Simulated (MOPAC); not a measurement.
**SiNH2ClF (SMILES N[Si](F)Cl): MNDO**

Aim: the adiabatic ionisation energy of SiNH2ClF at MNDO, from 2 runs. 

The results are computed with MOPAC 23.2.5.

14 further runs of the same task are left out: 14 set aside as unsound or not needed.

## (1) The system as given

SiNH2ClF has 6 atoms, charge 0, and is taken as a doublet. As SMILES, `N[Si](F)Cl`. All atoms were displaced at random from a relaxed shape. The run starts from this shape.

Bond lengths: N1–Si2 1.695 Å, Si2–F3 1.605 Å, Si2–Cl4 2.076 Å, N1–H5 0.996 Å, N1–H6 1.001 Å. Angles: N1–Si2–F3 107.0°, N1–Si2–Cl4 107.8°, F3–Si2–Cl4 109.0°, Si2–N1–H5 120.8°, Si2–N1–H6 120.2°, H5–N1–H6 111.8°.

## (2) A structure relaxation at MNDO

Contents of calc.mop:

```
CYCLES=300 BONDS UHF DISP GNORM=0.02 PRECISE EF MNDO AUX(PRECISION=6) T=10M THREADS=1
MNDO optimise

N     -0.457972     0.744189     0.039629
Si     0.429647    -0.601357    -0.485392
F      1.948397    -0.372138    -0.018713
Cl    -0.329159    -2.276079     0.479312
H     -1.453515     0.716973     0.071440
H     -0.116277     1.669808    -0.130243
```

Launch:

```console
$ mopac calc.mop
```

calc.out:

```text
MOPAC v23.2.5
MNDO CALCULATION RESULTS
[...]
 *  GNORM      - EXIT WHEN GRADIENT NORM DROPS BELOW 0.020
[...]
           Empirical Formula: H2 N Si F Cl  =     6 atoms
      MOLECULAR POINT GROUP   :   C1
[...]
 CYCLE:     1 TIME:   0.008 TIME LEFT: 10.00M  GRAD.:    55.463 HEAT: -126.2933
[...]
 CYCLE:    30 TIME:   0.008 TIME LEFT: 10.00M  GRAD.:     0.010 HEAT: -130.3259
[...]
     SCF FIELD WAS ACHIEVED
[...]
                              SUM =       -130.32587 KCAL/MOL = FINAL HEAT OF FORMATION
          TOTAL ENERGY            =      -1160.86645 EV
          ELECTRONIC ENERGY       =      -2507.82694 EV
          CORE-CORE REPULSION     =       1346.96048 EV
          COSMO AREA              =        111.47 SQUARE ANGSTROMS
          COSMO VOLUME            =         99.22 CUBIC ANGSTROMS
          GRADIENT NORM           =          0.01005          =       0.00410 PER ATOM
          IONIZATION POTENTIAL    =          8.943122 EV
          ALPHA SOMO LUMO (EV)    =         -8.943  0.296
          BETA  SOMO LUMO (EV)    =        -11.145 -0.643
          NO. OF ALPHA ELECTRONS  =         13
          NO. OF BETA  ELECTRONS  =         12
          MOLECULAR WEIGHT        =         98.5594         POINT GROUP:  C1
[...]
                             CARTESIAN COORDINATES
   1    N       -0.436032776     0.797407620    -0.069819100
   2   Si        0.414065214    -0.611834197    -0.392327897
   3    F        1.931695356    -0.312822322    -0.087599914
   4   Cl       -0.335327968    -2.367323216     0.491624383
   5    H       -1.421824614     0.863086056    -0.111864108
   6    H       -0.038401922     1.664242085     0.195860738
           Empirical Formula: H2 N Si F Cl  =     6 atoms
      MOLECULAR POINT GROUP   :   C1
[...]
              NET ATOMIC CHARGES AND DIPOLE CONTRIBUTIONS
  ATOM NO.   TYPE          CHARGE      No. of ELECS.   s-Pop       p-Pop
    1          N          -0.691829        5.6918     1.52303     4.16880
    2         Si           1.349821        2.6502     1.18624     1.46394
    3          F          -0.483231        7.4832     1.86294     5.62029
    4         Cl          -0.492380        7.4924     1.98741     5.50497
    5          H           0.162186        0.8378     0.83781
    6          H           0.155434        0.8446     0.84457
 DIPOLE           X         Y         Z       TOTAL
 POINT-CHG.    -0.693     1.623    -3.212     3.665
 HYBRID         0.199     1.503     1.419     2.077
 SUM           -0.495     3.126    -1.793     3.638
[...]
                    (S**2)  =    0.758030
[...]
 * JOB ENDED NORMALLY *
[...]
```

Run time: 0.2 s. Hardware: 1 thread of AMD EPYC 7R43 (Zen 3), shared host.

The path in brief:

```csv
step,energy from the first frame kept (eV),largest force (eV/Å)
0,0.0000,1.6448
2,-0.1094,1.1212
4,-0.1441,0.3327
6,-0.1520,0.1818
8,-0.1608,0.2122
10,-0.1686,0.1414
12,-0.1723,0.0696
14,-0.1737,0.0777
16,-0.1745,0.0558
18,-0.1748,0.0157
20,-0.1749,0.0071
22,-0.1749,0.0033
24,-0.1749,0.0021
26,-0.1749,0.0012
28,-0.1749,0.0008
29,-0.1749,0.0002
```

After the run. Bond lengths: N1–Si2 1.677 Å, Si2–F3 1.577 Å, Si2–Cl4 2.103 Å, N1–H5 0.989 Å, N1–H6 0.990 Å. Angles: N1–Si2–F3 106.9°, N1–Si2–Cl4 116.1°, F3–Si2–Cl4 114.8°, Si2–N1–H5 123.6°, Si2–N1–H6 125.7°, H5–N1–H6 110.7°.

## (3) The singlet cation: a structure relaxation at MNDO

Contents of run.mop:

```
CHARGE=1 CYCLES=300 GNORM=0.05 DISP MNDO AUX(PRECISION=9) THREADS=1
optimise of ClFH2NSi

N -0.436033 1 0.797408 1 -0.069819 1
Si 0.414065 1 -0.611834 1 -0.392328 1
F 1.931695 1 -0.312822 1 -0.087600 1
Cl -0.335328 1 -2.367323 1 0.491624 1
H -1.421825 1 0.863086 1 -0.111864 1
H -0.038402 1 1.664242 1 0.195861 1
```

Launch:

```console
$ mopac run.mop
```

run.out:

```text
MOPAC v23.2.5
MNDO CALCULATION RESULTS
[...]
 *  GNORM      - EXIT WHEN GRADIENT NORM DROPS BELOW 0.050
[...]
           Empirical Formula: H2 N Si F Cl  =     6 atoms
      MOLECULAR POINT GROUP   :   C1
[...]
 CYCLE:     1 TIME:   0.008 TIME LEFT:  2.00D  GRAD.:    97.943 HEAT:  70.82830
[...]
 CYCLE:    26 TIME:   0.000 TIME LEFT:  2.00D  GRAD.:     0.043 HEAT:  54.52399
[...]
     SCF FIELD WAS ACHIEVED
[...]
                              SUM =         54.52399 KCAL/MOL = FINAL HEAT OF FORMATION
          TOTAL ENERGY            =      -1152.85060 EV
          ELECTRONIC ENERGY       =      -2500.41978 EV
          CORE-CORE REPULSION     =       1347.56917 EV
          COSMO AREA              =        109.37 SQUARE ANGSTROMS
          COSMO VOLUME            =         96.75 CUBIC ANGSTROMS
          GRADIENT NORM           =          0.04344          =       0.01773 PER ATOM
          IONIZATION POTENTIAL    =         17.588307 EV
          HOMO LUMO ENERGIES (EV) =        -17.588 -7.348
          NO. OF FILLED LEVELS    =         12
          MOLECULAR WEIGHT        =         98.5594         POINT GROUP:  Cs
[...]
                             CARTESIAN COORDINATES
   1    N       -0.462445165     0.798299572    -0.125886000
   2   Si        0.444458072    -0.551253359    -0.017948224
   3    F        1.966360971    -0.354073409    -0.222866748
   4   Cl       -0.353546290    -2.394757771     0.362083023
   5    H       -1.452639401     0.831962739    -0.018061599
   6    H       -0.112020352     1.714059552    -0.309630992
           Empirical Formula: H2 N Si F Cl  =     6 atoms
      MOLECULAR POINT GROUP   :   Cs
[...]
              NET ATOMIC CHARGES AND DIPOLE CONTRIBUTIONS
  ATOM NO.   TYPE          CHARGE      No. of ELECS.   s-Pop       p-Pop
    1          N          -0.649039        5.6490     1.49160     4.15744
    2         Si           1.801473        2.1985     0.87805     1.32047
    3          F          -0.419903        7.4199     1.84885     5.57105
    4         Cl          -0.182944        7.1829     1.98741     5.19553
    5          H           0.224946        0.7751     0.77505
    6          H           0.225467        0.7745     0.77453
 DIPOLE           X         Y         Z       TOTAL
 POINT-CHG.    -1.484     2.865    -0.279     3.239
 HYBRID         0.036     0.888    -0.143     0.901
 SUM           -1.448     3.753    -0.422     4.045
[...]
 * JOB ENDED NORMALLY *
[...]
```

It took 0.14 s on 1 thread of AMD EPYC 7R43 (Zen 3), shared host.

Steps, from the record of the run:

```csv
step,energy from the first frame kept (eV),largest force (eV/Å)
0,0.0000,3.2817
2,-0.4014,3.1200
4,-0.6116,1.5394
6,-0.6682,0.5010
8,-0.6897,0.5265
10,-0.7024,0.1825
12,-0.7056,0.1297
14,-0.7064,0.0355
16,-0.7067,0.0326
18,-0.7069,0.0230
20,-0.7070,0.0201
22,-0.7070,0.0126
24,-0.7070,0.0015
25,-0.7070,0.0014
```

After the run. Bond lengths: N1–Si2 1.630 Å, Si2–F3 1.548 Å, Si2–Cl4 2.044 Å, N1–H5 0.997 Å, N1–H6 0.998 Å. Angles: N1–Si2–F3 115.6°, N1–Si2–Cl4 122.8°, F3–Si2–Cl4 121.5°, Si2–N1–H5 125.0°, Si2–N1–H6 125.2°, H5–N1–H6 109.8°.

## (4) Summary of results

At MNDO:

| quantity | value |
| --- | --- |
| run 1, MNDO: total energy at the end | -42.66106 Eh |
| run 1, MNDO: dipole moment | 3.64 D |
| run 1, MNDO: HOMO energy (over α and β) | -8.94 eV |
| run 1, MNDO: LUMO energy (over α and β) | -0.64 eV |
| run 1, MNDO: heat of formation | -130.3 kcal/mol |
| run 1, MNDO: ⟨S²⟩ | 0.758 |
| singlet cation: total energy at the end | -42.36648 Eh |
| singlet cation: HOMO energy | -17.59 eV |
| singlet cation: LUMO energy | -7.35 eV |
| singlet cation: HOMO–LUMO gap | 10.24 eV |
| singlet cation: heat of formation | 54.5 kcal/mol |
| adiabatic ionisation energy (to the singlet cation, no zero-point term) | 8.016 eV |

What this shows: The adiabatic ionisation energy (to the singlet cation, no zero-point term) is 8.02 eV (773 kJ/mol). The optimisation (run 1, MNDO) took 29 steps and changed the energy by -0.175 eV. The optimisation (singlet cation) took 25 steps and changed the energy by -0.707 eV.
